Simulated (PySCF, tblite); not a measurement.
# C3H12AsBO: geometry, infrared bands and NMR shifts

Wanted: the infrared bands and NMR shifts of C3H12AsBO (`[H][As@OH14+]([H])([H])[B@H-](CC)OC`), by calculation.

Programs: tblite 0.8.0 and PySCF 2.14.0, with density-fitted response routines of our own. Each step states its level of theory. These are calculated values for one molecule in the gas phase, unless marked as measured. Atoms count from 0, in the outputs and in this text.

## Step 1: Starting geometry

18 atoms, charge 0, multiplicity 1; geometry from: force field or distance geometry start.

Bonds of the start (Å): C0–C1 1.52, C1–B2 1.62, B2–As3 2.06, B2–O4 1.49, O4–C5 1.41, C0–H6 1.11, C0–H7 1.11, C0–H8 1.11, C1–H9 1.12, C1–H10 1.10, B2–H11 1.20, As3–H12 1.56, As3–H13 1.57, As3–H14 1.56, C5–H15 1.12, C5–H16 1.12, C5–H17 1.11.

## Step 2: Optimising the geometry with GFN2-xTB

The job: settings as JSON, then the geometry in Å.

```
{"job": {"kind": "relax", "xc": "GFN2-xTB", "basis": "xTB"}, "charge": 0, "multiplicity": 1}
C     -2.302000    -0.473500     0.026800
C     -1.290000     0.615600     0.346900
B      0.187500     0.232700    -0.196400
As     1.445300     1.827500     0.122700
O      0.686800    -0.963900     0.535300
C      1.526100    -1.724500    -0.307900
H     -2.392100    -0.605100    -1.075700
H     -2.020000    -1.431000     0.503600
H     -3.299500    -0.171400     0.420700
H     -1.238200     0.745100     1.462700
H     -1.615900     1.567700    -0.101000
H      0.092500     0.054700    -1.379200
H      0.572200     3.028800    -0.340700
H      1.683000     1.707300     1.670700
H      2.656300     1.455200    -0.779000
H      1.933800    -2.569200     0.298200
H      2.400600    -1.125600    -0.665600
H      0.964700    -2.164000    -1.160400
```

Started as:

```sh
> OMP_NUM_THREADS=1 python probes_run.py task.json out
```

The driver reads the jobs from task.json and runs them one after another.

Standard output:

```text
step      E/eV     max force
  0    -548.02449    1.838
  1    -548.27050    1.549
  2    -548.74146    1.468
  3    -548.96248    1.320
  4    -549.19266    1.112
  5    -549.29057    0.947
  6    -549.38594    0.758
  7    -549.46978    0.854
  8    -549.60686    0.840
  9    -549.75855    0.953
 10    -549.90931    1.126
 11    -550.02019    0.949
 12    -550.09227    0.768
 13    -550.15462    0.671
 14    -550.19121    0.508
 15    -550.21260    0.379
 16    -550.23188    0.364
 17    -550.25006    0.310
 18    -550.26759    0.290
 19    -550.28311    0.264
 20    -550.29518    0.215
 21    -550.30507    0.202
 22    -550.31481    0.196
 23    -550.32319    0.182
 24    -550.32965    0.178
 25    -550.33493    0.159
 26    -550.33929    0.136
 27    -550.34288    0.126
 28    -550.34565    0.107
 29    -550.34740    0.080
 30    -550.34852    0.080
 31    -550.34944    0.075
 32    -550.35031    0.058
 33    -550.35111    0.060
 34    -550.35190    0.081
 35    -550.35287    0.092
 36    -550.35428    0.087
 37    -550.35635    0.089
 38    -550.35918    0.122
 39    -550.36279    0.165
 40    -550.36689    0.211
 41    -550.37118    0.194
 42    -550.37551    0.141
 43    -550.37937    0.136
 44    -550.38251    0.131
 45    -550.38511    0.141
 46    -550.38775    0.149
 47    -550.39110    0.146
 48    -550.39562    0.171
 49    -550.40109    0.195
 50    -550.40650    0.172
 51    -550.41053    0.200
 52    -550.41386    0.224
 53    -550.41828    0.151
 54    -550.42712    0.207
 55    -550.43387    0.319
 56    -550.44468    0.278
 57    -550.45150    0.253
 58    -550.45518    0.263
 59    -550.45945    0.252
 60    -550.46418    0.198
 61    -550.47418    0.139
 62    -550.48026    0.179
 63    -550.48635    0.194
 64    -550.49218    0.213
 65    -550.49660    0.318
 66    -550.50152    0.273
 67    -550.50904    0.204
 68    -550.51517    0.166
 69    -550.52201    0.172
 70    -550.52674    0.154
 71    -550.53112    0.135
 72    -550.53504    0.115
 73    -550.53790    0.129
 74    -550.54025    0.175
 75    -550.54192    0.114
 76    -550.54409    0.103
 77    -550.54535    0.106
 78    -550.54730    0.118
 79    -550.54901    0.115
 80    -550.55110    0.102
 81    -550.55381    0.109
 82    -550.55755    0.136
 83    -550.56206    0.152
 84    -550.56690    0.171
 85    -550.56872    0.316
 86    -550.57340    0.225
 87    -550.57745    0.129
 88    -550.58043    0.108
 89    -550.58527    0.098
 90    -550.58722    0.116
 91    -550.58911    0.094
 92    -550.59052    0.071
 93    -550.59209    0.079
 94    -550.59382    0.073
 95    -550.59566    0.100
 96    -550.59777    0.124
 97    -550.60076    0.156
 98    -550.60417    0.163
 99    -550.60881    0.128
100    -550.61123    0.093
101    -550.61202    0.098
102    -550.61324    0.082
103    -550.61440    0.059
104    -550.61559    0.057
105    -550.61631    0.049
106    -550.61686    0.048
107    -550.61749    0.066
108    -550.61839    0.070
109    -550.61939    0.079
110    -550.62027    0.093
111    -550.62103    0.097
112    -550.62197    0.098
113    -550.62316    0.111
114    -550.62442    0.094
115    -550.62549    0.082
116    -550.62665    0.121
117    -550.62812    0.152
118    -550.63058    0.142
119    -550.63252    0.101
120    -550.63408    0.118
121    -550.63508    0.088
122    -550.63626    0.147
123    -550.63750    0.100
124    -550.63878    0.050
125    -550.63911    0.042
126    -550.63945    0.035
127    -550.63971    0.033
128    -550.63994    0.033
129    -550.64011    0.030
130    -550.64030    0.029
131    -550.64055    0.038
132    -550.64093    0.043
133    -550.64147    0.051
134    -550.64210    0.063
135    -550.64279    0.067
136    -550.64353    0.062
137    -550.64438    0.058
138    -550.64528    0.063
139    -550.64596    0.064
140    -550.64639    0.059
141    -550.64673    0.048
142    -550.64704    0.036
143    -550.64731    0.033
144    -550.64748    0.028
145    -550.64756    0.016
146    -550.64761    0.013
147    -550.64766    0.014
148    -550.64770    0.014
149    -550.64773    0.015
150    -550.64776    0.014
151    -550.64780    0.013
152    -550.64785    0.020
153    -550.64792    0.025
154    -550.64802    0.026
155    -550.64814    0.028
156    -550.64830    0.030
157    -550.64852    0.034
158    -550.64892    0.048
159    -550.64956    0.085
160    -550.65042    0.087
161    -550.65096    0.176
162    -550.65140    0.063
163    -550.65247    0.038
164    -550.65271    0.046
165    -550.65299    0.057
166    -550.65314    0.048
167    -550.65330    0.033
168    -550.65342    0.020
169    -550.65354    0.018
170    -550.65363    0.019
171    -550.65370    0.019
172    -550.65375    0.022
173    -550.65380    0.022
174    -550.65389    0.024
175    -550.65397    0.020
176    -550.65410    0.023
177    -550.65427    0.024
178    -550.65449    0.028
179    -550.65480    0.038
180    -550.65130    0.277
181    -550.65509    0.048
182    -550.65528    0.044
183    -550.65178    0.292
184    -550.65572    0.045
185    -550.65597    0.044
186    -550.65555    0.137
187    -550.65642    0.029
188    -550.65658    0.027
189    -550.65678    0.062
190    -550.65691    0.037
191    -550.65705    0.019
192    -550.65714    0.012
193    -550.65717    0.010
194    -550.65718    0.009
```

Hardware: 1 thread of Arm Neoverse N1, shared host.

Relaxation path: (not every step is listed)

```tsv
step	energy from step 0 (eV)	largest force (eV/Å)
0	0.0000	1.8383
1	-0.2460	1.5488
2	-0.7170	1.4680
3	-0.9380	1.3196
4	-1.1682	1.1122
5	-1.2661	0.9475
6	-1.3614	0.7578
7	-1.4453	0.8537
8	-1.5824	0.8397
26	-2.3148	0.1358
44	-2.3580	0.1313
62	-2.4558	0.1791
80	-2.5266	0.1017
98	-2.5797	0.1632
116	-2.6022	0.1210
134	-2.6176	0.0629
152	-2.6234	0.0200
170	-2.6291	0.0191
188	-2.6321	0.0271
189	-2.6323	0.0618
190	-2.6324	0.0366
191	-2.6326	0.0190
192	-2.6327	0.0124
193	-2.6327	0.0103
194	-2.6327	0.0088
```

Close pairs (by a distance rule), those that changed most:

```tsv
bond	before (Å)	after (Å)	change (Å)
B2–As3	2.056	3.682	+1.626
B2–O4	1.489	1.332	-0.157
As3–H13	1.571	1.490	-0.081
As3–H14	1.555	1.494	-0.061
As3–H12	1.556	1.512	-0.044
C1–B2	1.620	1.588	-0.032
C1–H9	1.124	1.094	-0.030
C0–H6	1.114	1.087	-0.027
```

The end geometry stands in the next job.

## Step 3: Vibrational analysis with GFN2-xTB

The job: settings as JSON, then the geometry in Å.

```
{"job": {"kind": "ir", "xc": "GFN2-xTB", "basis": "xTB"}, "charge": 0, "multiplicity": 1}
C     -2.899474    -0.290999     0.127368
C     -1.451374     0.194379     0.084087
B     -0.373219    -0.893167    -0.337614
As     1.578968     2.195361     0.113680
O      0.901551    -0.508806    -0.306395
C      1.987771    -1.334825    -0.649601
H     -3.207796    -0.655657    -0.849517
H     -3.007051    -1.104695     0.840811
H     -3.572180     0.512661     0.420736
H     -1.181992     0.603468     1.062536
H     -1.380344     1.038780    -0.609541
H     -0.668783    -1.988763    -0.670783
H      2.179424     3.486001     0.622053
H      1.309272     1.798469     1.524458
H      2.934076     1.575144     0.214575
H      2.575926    -1.541789     0.247993
H      2.616657    -0.801614    -1.366196
H      1.649809    -2.277631    -1.086973
```

Standard output:

```text
mode    cm-1     km/mol
  1     -25.2      0.39
  2      35.0      0.30
  3      54.0      0.15
  4      85.2      0.27
  5     109.1      2.74
  6     113.7      1.70
  7     162.0      2.41
  8     181.4      3.81
  9     219.4      1.17
 10     234.9      0.11
 11     244.1      2.15
 12     370.1      2.16
 13     424.7      8.53
 14     617.3      0.09
 15     823.6     89.89
 16     894.4     32.76
 17     984.5     54.23
 18     994.3      6.89
 19    1011.9    261.88
 20    1035.9    105.05
 21    1047.8     96.59
 22    1051.2      5.75
 23    1065.2     12.72
 24    1113.4      0.86
 25    1130.0      1.27
 26    1157.1     42.39
 27    1230.1      2.28
 28    1282.5     54.07
 29    1338.4    204.57
 30    1410.3     30.60
 31    1413.2      1.40
 32    1459.4      6.62
 33    1463.5      6.17
 34    1472.6     10.65
 35    1508.7      2.37
 36    1511.5      2.76
 37    1874.8    859.67
 38    1975.8    734.41
 39    2003.2    555.91
 40    2517.4    180.82
 41    2930.2     37.72
 42    2955.3     45.82
 43    2959.2     40.65
 44    2961.5     35.38
 45    2972.4     20.04
 46    3021.6     47.91
 47    3033.6     48.92
 48    3039.7     36.28
```

Hardware: 1 thread of Arm Neoverse N1, shared host.

The strongest bands and the atoms that carry them (share of the mass-weighted mode):

```tsv
cm⁻¹	km/mol	atoms
1012	261.9	H13 38 %, H14 33 %, H12 22 %
1036	105.0	H13 48 %, H12 28 %, H14 24 %
1048	96.6	H12 40 %, H14 36 %, H13 10 %
1338	204.6	B2 34 %, O4 16 %, C1 15 %
1875	859.7	H12 98 %
1976	734.4	H14 92 %
2003	555.9	H13 92 %
2517	180.8	H11 93 %
```

The optimised geometry no longer has the bonds of the starting formula, so what follows describes that rearranged structure.

## Step 4: NMR shieldings: PBE0/pcSseg-1

Same as in step 3 but for these lines:

```diff
@@ -1,2 +1,2 @@
-{"job": {"kind": "ir", "xc": "GFN2-xTB", "basis": "xTB"}, "charge": 0, "multiplicity": 1}
+{"job": {"kind": "nmr", "xc": "PBE0", "basis": "pcSseg-1"}, "charge": 0, "multiplicity": 1}
 C     -2.899474    -0.290999     0.127368
```

With the program's defaults for keys left out, this is: GIAO PBE0/pcSseg-1 NMR shielding, non-relativistic, gas phase.

Standard output:

```text
coarse grid: 62896 points
cycle   1  E = -2456.6107023608  dE = -5.556e-01  |g| = 8.884e-01  |ddm| = 3.449e+00
cycle   2  E = -2456.5302990096  dE =  8.040e-02  |g| = 1.000e+00  |ddm| = 1.202e+00
cycle   3  E = -2456.6872811303  dE = -1.570e-01  |g| = 2.556e-01  |ddm| = 8.817e-01
cycle   4  E = -2456.6978486156  dE = -1.057e-02  |g| = 5.563e-02  |ddm| = 1.663e-01
cycle   5  E = -2456.6983402629  dE = -4.916e-04  |g| = 1.143e-02  |ddm| = 4.856e-02
cycle   6  E = -2456.6983726655  dE = -3.240e-05  |g| = 2.252e-03  |ddm| = 1.203e-02
cycle   7  E = -2456.6983736123  dE = -9.467e-07  |g| = 4.964e-04  |ddm| = 1.899e-03
final grid: 133584 points
cycle   8  E = -2456.6983408700  dE = -3.327e-08  |g| = 5.626e-04  |ddm| = 1.669e-03
cycle   9  E = -2456.6983408578  dE =  1.221e-08  |g| = 6.529e-04  |ddm| = 1.033e-03
cycle  10  E = -2456.6983409213  dE = -6.346e-08  |g| = 2.308e-05  |ddm| = 5.121e-04
cycle  11  E = -2456.6983409214  dE = -1.246e-10  |g| = 1.009e-05  |ddm| = 3.568e-05
converged SCF energy = -2456.6983409214

GIAO shielding tensors (ppm)
atom      isotropic    diamagn.    paramagn.     s11        s22        s33       span
  0 C      175.097     244.408     -69.311    166.671    172.065    186.553     19.882
  1 C      168.943     254.984     -86.041    161.468    171.271    174.088     12.620
  2 B       48.313     196.537    -148.224      9.698     51.639     83.601     73.903
  3 As    1962.292    2876.428    -914.136   1866.283   1995.108   2025.485    159.202
  4 O      143.021     400.933    -257.912    -76.063    168.148    336.977    413.040
  5 C      124.689     242.679    -117.990     89.420    102.279    182.367     92.947
  6 H       30.627      28.881       1.746     26.448     28.480     36.952     10.504
  7 H       30.684      29.169       1.515     26.458     28.559     37.036     10.578
  8 H       30.559      28.028       2.531     25.493     28.910     37.274     11.781
  9 H       30.774      34.898      -4.124     24.533     31.726     36.062     11.528
 10 H       30.523      33.827      -3.304     24.206     31.299     36.064     11.858
 11 H       26.289      32.590      -6.301     25.247     25.361     28.258      3.011
 12 H       29.646      28.807       0.840     22.148     23.293     43.498     21.350
 13 H       29.758      31.275      -1.517     23.137     25.272     40.866     17.729
 14 H       29.766      30.462      -0.696     22.325     25.565     41.407     19.082
 15 H       27.656      29.036      -1.380     24.067     25.413     33.489      9.422
 16 H       27.512      29.031      -1.518     23.411     26.384     32.743      9.332
 17 H       27.738      28.494      -0.756     24.726     25.982     32.505      7.779
```

Wall time 47 s (1 thread of Arm Neoverse N1, shared host); peak memory 0.97 GiB.

Shifts follow as δ = σ(reference) − σ, with reference shieldings (ppm) from runs at the same level and on the same kind of geometry: ¹H TMS 31.72, ¹³C TMS 186.9, ¹⁷O H2O 336.1, ¹¹B BF3·OEt2 100.1, ⁷⁵As AsH3 1989. The references are single molecules in the gas phase, so shifts against H2O, NH3, PH3, H3PO4 or CFCl3 are not on the usual liquid scales and can be off by tens of ppm. Shifts against hydride references such as AlH4− lie on their own scale. Each atom is listed at this fixed geometry, with no averaging over motion; a spectrum would average atoms that exchange fast.

```tsv
atoms	σ (ppm)	δ (ppm)
C5	124.7	62.2
C1	168.9	18.0
C0	175.1	11.8
H11	26.29	5.43
H16	27.51	4.20
H15	27.66	4.06
H17	27.74	3.98
H12	29.65	2.07
H13	29.76	1.96
H14	29.77	1.95
H10	30.52	1.19
H8	30.56	1.16
H6	30.63	1.09
H7	30.68	1.03
H9	30.77	0.94
B2	48.3	51.8
As3	1962	26
O4	143.0	193.1
```

Charges from the same density, by scheme (e):

```tsv
atoms	Mulliken	IAO	Hirshfeld	ESP fit
C0	-0.26	-0.41	-0.12	-0.43
C1	-0.52	-0.41	-0.15	0.22
B2	0.42	0.27	0.19	0.23
As3	-0.13	0.09	0.10	-0.12
O4	-0.50	-0.35	-0.13	-0.19
C5	-0.02	-0.20	-0.02	-0.19
```

Mayer bond orders: C0–C1 1.07, C1–B2 0.97, B2–As3 -0.01, B2–O4 1.24, O4–C5 0.88.

## Step 5: Summary of results

```
                                   quantity                                                                       value
  strongest single infrared mode (GFN2-xTB)                                                       1875 cm⁻¹, 860 km/mol
               zero-point energy (GFN2-xTB)                                                               87.9 kcal/mol
     ¹³C shifts against TMS (PBE0/pcSseg-1)                                                        62.2, 18.0, 11.8 ppm
      ¹H shifts against TMS (PBE0/pcSseg-1)  5.43, 4.20, 4.06, 3.98, 2.07, 1.96, 1.95, 1.19, 1.16, 1.09, 1.03, 0.94 ppm
¹¹B shifts against BF3·OEt2 (PBE0/pcSseg-1)                                                                    51.8 ppm
   ⁷⁵As shifts against AsH3 (PBE0/pcSseg-1)                                                                      26 ppm
     ¹⁷O shifts against H2O (PBE0/pcSseg-1)                                                                   193.1 ppm
```

What this shows: Relaxing lowered the energy by 2.633 eV in 194 steps; the close pair that moved most is B2–As3, from 2.056 to 3.682 Å. The lowest mode is imaginary (25i cm⁻¹), so the xTB geometry is not a minimum. The strongest single mode, at 1875 cm⁻¹, moves mainly H12. GFN2-xTB is a fitted tight-binding method: band positions and strengths are rough. Its intensities can rank the bands wrongly. The structure rearranged or came apart on optimisation; the results belong to the end geometry, not to the formula as drawn. Shifts at one fixed geometry are not the observed spectrum, which averages over the motion. At PBE0/pcSseg-1: The widest tensor belongs to O4: span 413 ppm, with a paramagnetic part of -258 ppm. Spin-orbit coupling is left out, which matters for shieldings and couplings at and beside the heavy atoms.
